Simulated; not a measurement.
# HfGe (P-6m2): convergence with smearing width

Aim: find how far smearing width must go before the results for HfGe settle, at PBE. This setting moves, with any that are tied to it; all else stays.

Program: an electronic-structure code. These are calculated values, not measurements. Logs are shortened: lines on timing, memory, paths and dates and some standing lists are left out, and cuts for length are marked.

## Step 1: Starting point

Symmetry: P-6m2, No. 187, hexagonal system. Conventional cell: a = 3.934 Å, b = 3.934 Å, c = 3.510 Å, α = 90.00°, β = 90.00°, γ = 120.00°. Hf (site symmetry -6m2) has 3 Ge at 2.27 Å as nearest neighbours. Around Ge (site symmetry -6m2) lie 3 Hf at 2.27 Å.

The cell was built by a generator and needn't be a form met in nature.

## Step 2: With smearing width 0.3 eV

File input.yaml:

```yaml
crystal:
  lattice:
    - [3.93350939, 0.0, 0.0]
    - [-1.96675469, 3.40651905, 0.0]
    - [0.0, 0.0, 3.50961939]
  atoms:
    - { symbol: Hf, position: [0.0, 0.0, 0.5] }
    - { symbol: Ge, position: [0.33333333, 0.66666667, 0.5] }
hamiltonian:
  xc: pbe
  pseudopotentials: { kind: nc_fr, accuracy: standard }
magnetization:
  noncollinear: true
  spin_orbit: true
kpoints:
  mp_grid: { grid: [7, 7, 6] }
scf:
  occupations: { method: gaussian, width: 0.3 }
output:
  forces: true
  stress: true
  eigenvalues: true
```

Potentials or basis: PseudoDojo standard (PBE files).

Launch:

```bash
> dft run input.yaml --threads 2 --pin off --max-ram 5632MiB --backend cpu --events-out ev --progress --plain --runs-dir out
```

Output:

```text
Warning: RAYON_NUM_THREADS=2 ignored (pool sized by the plan → 2); use --threads N
Engine: dft, aarch64-unknown-linux-gnu
Pseudopotentials: kind: nc_fr
Pseudopotential: Hf, nc_fr, valence charge 12, recommended cutoff 789.130201 eV (normal), Hf.nc_fr.paw (PseudoDojo's, or run here from an input of PseudoDojo's; its table is named by hamiltonian.pseudopotentials.accuracy)
Pseudopotential: Ge, nc_fr, valence charge 14, recommended cutoff 1061.244064 eV (normal), Ge.nc_fr.paw (PseudoDojo's, or run here from an input of PseudoDojo's; its table is named by hamiltonian.pseudopotentials.accuracy)
Functional definition: PBE
  parameter kappa = 0.804
  parameter beta = 0.06672455060314922
  exchange = pbe_x(kappa = kappa, mu = beta*pi^2/3)
  correlation = pbe_c(beta = beta)
non-collinear run that drives no moment, with spin-orbit: no starting moment large enough to seed its density (crystal.atoms[].spin), no starting occupations that ask for one, no magnetisation constraint and no magnetic field, so the semilocal B_xc is pinned to zero
Crystal: 2 atoms, lattice volume = 47.027 Å³
Basis set: ecut = 1061.244064 eV, 3667 PW (Γ), exchange–correlation on 90×90×80 points (8 copies of the dense FFT grid, shifted against one another)
Bands: 34, of which v1, the nominal top of the filled ones, is band 26 counted from 1 (25 counted from 0)
Symmetry: 12 space group operations + 12 with time reversal
Magnetic group: BNS 187.210 (UNI 1440), of the structure as read, at distance tolerance 3.6e-5 Å
k-points: 32 of 294 (time reversal used)
Projection manifold: j_resolved (fully-relativistic pseudo-atomic orbitals)
Non-local potential: Hf, projectors of the file, l = 0: 2, l = 1: 4, l = 2: 4, l = 3: 4
Non-local potential: Ge, projectors of the file, l = 0: 2, l = 1: 4, l = 2: 4
Initial density: superposition of atomic densities (chi_scale 0.1, normalization cell, long waves kept (reshape's long-wave potential 0.00 eV rms))
Initial wavefunctions: pseudopotential atomic-orbital guess
Functional: x = pbe(κ = 0.804, μ = 0.2195149727645171), c = pbe(β = 0.06672455060314922)
SCF iter   1: F=—  HF=-3965.110933 eV  |F-HF|=—  |Δ(HF+E_count)|=         —  Δρ=6.18e-2  dr2=1.58e0  dr2_m=0.00e0 (ungated)  ethr=3.10e-3  |M|=0.00e0 ∫|m|=0.00e0 μB  |m|>n=0.0e0 m-floor=0.0e0 τ_xc=0.0e0  β_m=0.30  ⟨swp⟩=7.6  Hψ=5610  notcnv=0
preconditioner: auto → none  [metal: Δε(μ)=0.084 eV  Ē_g=6.040 eV  σ=0.300 eV  W_gap=0.16  n_scr=8 (ndim 8)  ℏωp=15.3 eV  f_vac=0.000  D(μ)=1.16/eV (n_scr^D=8)  sad-step TF]
SCF iter   2: F=—  HF=-3964.854998 eV  |F-HF|=—  |Δ(HF+E_count)|=   2.56e-1  Δρ=4.44e-2  dr2=8.84e-1  dr2_m=0.00e0 (ungated)  ethr=3.10e-3  |M|=0.00e0 ∫|m|=0.00e0 μB  |m|>n=0.0e0 m-floor=0.0e0 τ_xc=0.0e0  β_m=0.65  ⟨swp⟩=1.1  Hψ=1359  notcnv=0
SCF iter   3: F=—  HF=-3964.584966 eV  |F-HF|=—  |Δ(HF+E_count)|=   2.70e-1  Δρ=8.98e-3  dr2=4.11e-2  dr2_m=0.00e0 (ungated)  ethr=3.10e-3  |M|=0.00e0 ∫|m|=0.00e0 μB  |m|>n=0.0e0 m-floor=0.0e0 τ_xc=0.0e0  β_m=0.58  ⟨swp⟩=2.2  Hψ=1883  notcnv=0
SCF iter   4: F=—  HF=-3964.574516 eV  |F-HF|=—  |Δ(HF+E_count)|=   1.05e-2  Δρ=3.41e-3  dr2=3.36e-3  dr2_m=0.00e0 (ungated)  ethr=1.58e-4  |M|=0.00e0 ∫|m|=0.00e0 μB  |m|>n=0.0e0 m-floor=0.0e0 τ_xc=0.0e0  β_m=0.58  ⟨swp⟩=2.2  Hψ=1985  notcnv=0  defer=31
SCF iter   5: F=—  HF=-3964.574554 eV  |F-HF|=—  |Δ(HF+E_count)|=   3.82e-5  Δρ=9.22e-4  dr2=3.63e-4  dr2_m=0.00e0 (ungated)  ethr=1.29e-5  |M|=0.00e0 ∫|m|=0.00e0 μB  |m|>n=0.0e0 m-floor=0.0e0 τ_xc=0.0e0  β_m=0.73  ⟨swp⟩=2.4  Hψ=1803  notcnv=0  defer=33
SCF iter   6: F=—  HF=-3964.574577 eV  |F-HF|=—  |Δ(HF+E_count)|=   2.33e-5  Δρ=2.86e-4  dr2=2.82e-5  dr2_m=0.00e0 (ungated)  ethr=1.39e-6  |M|=0.00e0 ∫|m|=0.00e0 μB  |m|>n=0.0e0 m-floor=0.0e0 τ_xc=0.0e0  β_m=0.62  ⟨swp⟩=2.1  Hψ=1771  notcnv=0  defer=33
SCF iter   7: F=—  HF=-3964.574487 eV  |F-HF|=—  |Δ(HF+E_count)|=   8.97e-5  Δρ=5.36e-5  dr2=8.36e-7  dr2_m=0.00e0 (ungated)  ethr=1.08e-7  |M|=0.00e0 ∫|m|=0.00e0 μB  |m|>n=0.0e0 m-floor=0.0e0 τ_xc=0.0e0  β_m=0.78  ⟨swp⟩=2.1  Hψ=1800  notcnv=0  defer=33
SCF iter   8: F=-3964.574487 eV  HF=-3964.574487 eV  |F-HF|=2.85e-8  |Δ(HF+E_count)|=   3.09e-7  Δρ=1.48e-5  dr2=5.24e-8  dr2_m=0.00e0 (ungated)  ethr=3.85e-10  |M|=0.00e0 ∫|m|=0.00e0 μB  |m|>n=0.0e0 m-floor=0.0e0 τ_xc=0.0e0  ⟨swp⟩=11.9  Hψ=6845  notcnv=0
SCF 1 converged in 8 iterations: F = -3964.574487 eV  dr2 = 5.24e-8
SCF converged after 8 iterations
Magnetization: |M| = 0.0000 μB,  M = (+0.0000, +0.0000, +0.0000) μB
Absolute magnetization: 0.0000 μB (∫|m|)
  site 0: m = (+0.0000, +0.0000, +0.0000) μB, |m| = 0.0000 μB  (R = 0.94 Å)
  site 1: m = (+0.0000, +0.0000, +0.0000) μB, |m| = 0.0000 μB  (R = 0.94 Å)
Free energy (F): -3964.574487 eV
Harris-Foulkes:  -3964.574487 eV  (|F-HF|=2.85e-8)
Internal energy: -3964.491623 eV  (E = F + TS)
E sigma→0 (E₀):  -3964.533055 eV
Entropy (-TS):   -0.082864 eV (-41.432 meV/atom)
Fermi energy:    10.785795 eV
--- Per-component energies (eV) ---
  E_band       = -296.345443
  E_kinetic    = 2223.700977
  E_local      = -2875.328988  (includes V_loc(G=0)·N_el)
  E_nonlocal   = -1198.652206
  E_hartree    = 1101.548378
  E_xc         = -986.060154
  E_vxc        = -649.161134  (∫ρ·V_xc dr)
  E_ewald      = -2229.699629
  E_smearing   = -0.082864  (= −TS)
  E_closure    = -0.000000  (closes the sum)
  Σ components = -3964.574487   (vs F -3964.574487, Δ=0.00e0)
--- Forces (eV/Å), atoms counted from 1 ---
  atom   1  Hf     0.00000000    -0.00000000    -0.00000000
  atom   2  Ge     0.00000000     0.00000000     0.00000000
  max |Σ_I F_I| component: 1.85e-16 eV/Å
--- Stress (GPa, compression-positive) ---
       60.662335       0.000000       0.000000
        0.000000      60.662335       0.000000
        0.000000       0.000000      -8.483362
  P = ⅓ Tr σ = 37.6138 GPa (376.138 kbar)
--- Band table (eV; the first three rows and the last of 32) ---
  k-point 0: bands = ["-50.8179", "-50.8179", "-25.2692", "-25.2692", "-17.8490", "-17.8490", "-17.6119", "-17.6119", "-13.4663", "-13.4663", "-13.3728", "-13.3728", "-12.8897", "-12.8897", "-12.8762", "-12.8762", "-12.8535", "-12.8535", "0.6604", "0.6604", "8.2349", "8.2349", "8.2525", "8.2525", "9.4707", "9.4707", "13.2869", "13.2869", "13.8268", "13.8268", "14.0664", "14.0664", "15.8815", "15.8815"]
  k-point 1: bands = ["-50.8167", "-50.8167", "-25.2747", "-25.2747", "-17.8447", "-17.8447", "-17.6428", "-17.6428", "-13.4653", "-13.4653", "-13.3735", "-13.3727", "-12.8877", "-12.8877", "-12.8764", "-12.8764", "-12.8551", "-12.8543", "0.8871", "0.8871", "8.3249", "8.3315", "8.3479", "8.3479", "9.2573", "9.2573", "12.9646", "12.9646", "13.3454", "13.3454", "13.4808", "13.5194", "16.1470", "16.1470"]
  k-point 2: bands = ["-50.8142", "-50.8142", "-25.2859", "-25.2859", "-17.8361", "-17.8361", "-17.7036", "-17.7036", "-13.4636", "-13.4636", "-13.3741", "-13.3733", "-12.8837", "-12.8837", "-12.8770", "-12.8770", "-12.8574", "-12.8566", "1.4176", "1.4176", "8.2185", "8.2185", "8.5229", "8.5310", "8.5612", "8.5612", "12.4459", "12.4459", "12.6507", "12.6818", "14.1540", "14.1540", "16.7931", "16.7931"]
  k-point 31: bands = ["-50.8099", "-50.8098", "-25.3113", "-25.2986", "-17.8741", "-17.8106", "-17.7485", "-17.7275", "-13.5449", "-13.5283", "-13.4318", "-13.4153", "-12.9861", "-12.9600", "-12.9020", "-12.8914", "-12.8572", "-12.8280", "3.4868", "3.7885", "7.5732", "7.6114", "8.6357", "8.7352", "10.3061", "10.3944", "10.4797", "10.9900", "12.2416", "12.4629", "13.4391", "13.5431", "15.5632", "15.8386"]
```

Wall time 29 s (2 threads of Arm Neoverse N1, shared host); peak memory 0.69 GiB.

What came out:

| Quantity | Value |
| --- | --- |
| Free energy | -3964.5745 eV |
| Pressure | 37.6 GPa |
| Band gap on the k mesh | none (metal or under the smearing width) |

## Step 3: With smearing width 0.2 eV

input.yaml: that of step 2 with these lines changed.

```diff
@@ -17,3 +17,3 @@
 scf:
-  occupations: { method: gaussian, width: 0.3 }
+  occupations: { method: gaussian, width: 0.2 }
 output:
```

Potentials or basis: PseudoDojo standard (PBE files).

Launch:

```bash
> dft run input.yaml --threads 2 --pin off --max-ram 5632MiB --backend cpu --events-out ev --progress --plain --runs-dir out
```

Run time: 30 s. Hardware: 2 threads of Arm Neoverse N1, shared host; peak memory 0.69 GiB.

Results:

- Free energy: -3964.5508 eV
- Pressure: 37.7 GPa
- Band gap on the k mesh: none (metal or under the smearing width)

## Step 4: With smearing width 0.15 eV

input.yaml: that of step 3 with these lines changed.

```diff
@@ -17,3 +17,3 @@
 scf:
-  occupations: { method: gaussian, width: 0.2 }
+  occupations: { method: gaussian, width: 0.15 }
 output:
```

Launch:

```bash
> dft run input.yaml --threads 2 --pin off --max-ram 5632MiB --backend cpu --events-out ev --progress --plain --runs-dir out
```

Wall time 29 s (2 threads of Arm Neoverse N1, shared host); peak memory 0.69 GiB.

Results:

* Free energy: -3964.5420 eV
* Pressure: 37.8 GPa
* Band gap on the k mesh: none (metal or under the smearing width)

## Step 5: With smearing width 0.1 eV

input.yaml: that of step 4 with these lines changed.

```diff
@@ -17,3 +17,3 @@
 scf:
-  occupations: { method: gaussian, width: 0.15 }
+  occupations: { method: gaussian, width: 0.1 }
 output:
```

Launch:

```bash
> dft run input.yaml --threads 2 --pin off --max-ram 5632MiB --backend cpu --events-out ev --progress --plain --runs-dir out
```

It took 29 s on 2 threads of Arm Neoverse N1, shared host; peak memory 0.69 GiB.

Results:

```yaml
Free_energy: -3964.5350 eV
Pressure: 37.8 GPa
Band_gap_on_the_k_mesh: none (metal or under the smearing width)
```

## Step 6: With smearing width 0.05 eV

input.yaml: that of step 5 with these lines changed.

```diff
@@ -17,3 +17,3 @@
 scf:
-  occupations: { method: gaussian, width: 0.1 }
+  occupations: { method: gaussian, width: 0.05 }
 output:
```

Potentials or basis: PseudoDojo standard (PBE files).

Launch:

```bash
> dft run input.yaml --threads 2 --pin off --max-ram 5632MiB --backend cpu --events-out ev --progress --plain --runs-dir out
```

It took 29 s on 2 threads of Arm Neoverse N1, shared host; peak memory 0.68 GiB.

It converged, with:

```
Free energy            : -3964.5297 eV
Pressure               : 37.8 GPa
Band gap on the k mesh : none (metal or under the smearing width)
```

## Step 7: With smearing width 0.025 eV

input.yaml: that of step 6 with these lines changed.

```diff
@@ -17,3 +17,3 @@
 scf:
-  occupations: { method: gaussian, width: 0.05 }
+  occupations: { method: gaussian, width: 0.025 }
 output:
```

Launch:

```bash
> dft run input.yaml --threads 2 --pin off --max-ram 5632MiB --backend cpu --events-out ev --progress --plain --runs-dir out
```

Wall time 33 s (2 threads of Arm Neoverse N1, shared host); peak memory 0.69 GiB.

It converged, with:

```
Free energy            : -3964.5279 eV
Pressure               : 37.8 GPa
Band gap on the k mesh : none (metal or under the smearing width)
```

## Step 8: With smearing width 0.01 eV

input.yaml: that of step 7 with these lines changed.

```diff
@@ -17,3 +17,3 @@
 scf:
-  occupations: { method: gaussian, width: 0.025 }
+  occupations: { method: gaussian, width: 0.01 }
 output:
```

Launch:

```bash
> dft run input.yaml --threads 2 --pin off --max-ram 5632MiB --backend cpu --events-out ev --progress --plain --runs-dir out
```

Run time: 37 s. Hardware: 2 threads of Arm Neoverse N1, shared host; peak memory 0.69 GiB.

The run converged. Its results:

| Property | Result |
| --- | --- |
| Free energy | -3964.5272 eV |
| Pressure | 37.8 GPa |
| Band gap on the k mesh | none (metal or under the smearing width) |

## Step 9: With smearing width 0.005 eV

input.yaml: that of step 8 with these lines changed.

```diff
@@ -17,3 +17,3 @@
 scf:
-  occupations: { method: gaussian, width: 0.01 }
+  occupations: { method: gaussian, width: 0.005 }
 output:
```

Potentials or basis: PseudoDojo standard (PBE files).

Launch:

```bash
> dft run input.yaml --threads 2 --pin off --max-ram 5632MiB --backend cpu --events-out ev --progress --plain --runs-dir out
```

Wall time 34 s (2 threads of Arm Neoverse N1, shared host); peak memory 0.69 GiB.

The run converged. Its results:

| Quantity | Value |
| --- | --- |
| Free energy | -3964.5271 eV |
| Pressure | 37.7 GPa |
| Band gap on the k mesh | none (metal or under the smearing width) |

## Step 10: Summary

```
smearing width  energy less the tightest run, at zero smearing (meV/atom)  pressure (GPa)  SCF cycles  CPU time (s)  peak memory (GiB)
        0.3 eV                                                      -3.02           37.61           8            58               0.69
        0.2 eV                                                      -2.06           37.71           8            59               0.69
       0.15 eV                                                      -1.60           37.75           8            58               0.69
        0.1 eV                                                      -0.91           37.76           8            58               0.69
       0.05 eV                                                      -0.28           37.76           8            58               0.68
      0.025 eV                                                      -0.09           37.76          10            66               0.69
       0.01 eV                                                      -0.02           37.76          11            74               0.69
      0.005 eV                                                       0.00           37.75          11            68               0.69
```

Against the tightest run, the energy stays within 1 meV/atom from 0.1 eV on; the pressure stays within 0.1 GPa from 0.2 eV on. Narrower smearing needs a denser k mesh, so at a fixed mesh the narrowest width isn't the most accurate. The tightest run that finished is the yardstick and may itself not be fully converged.

Caveats: the pressure on the cell as given is tens of GPa.
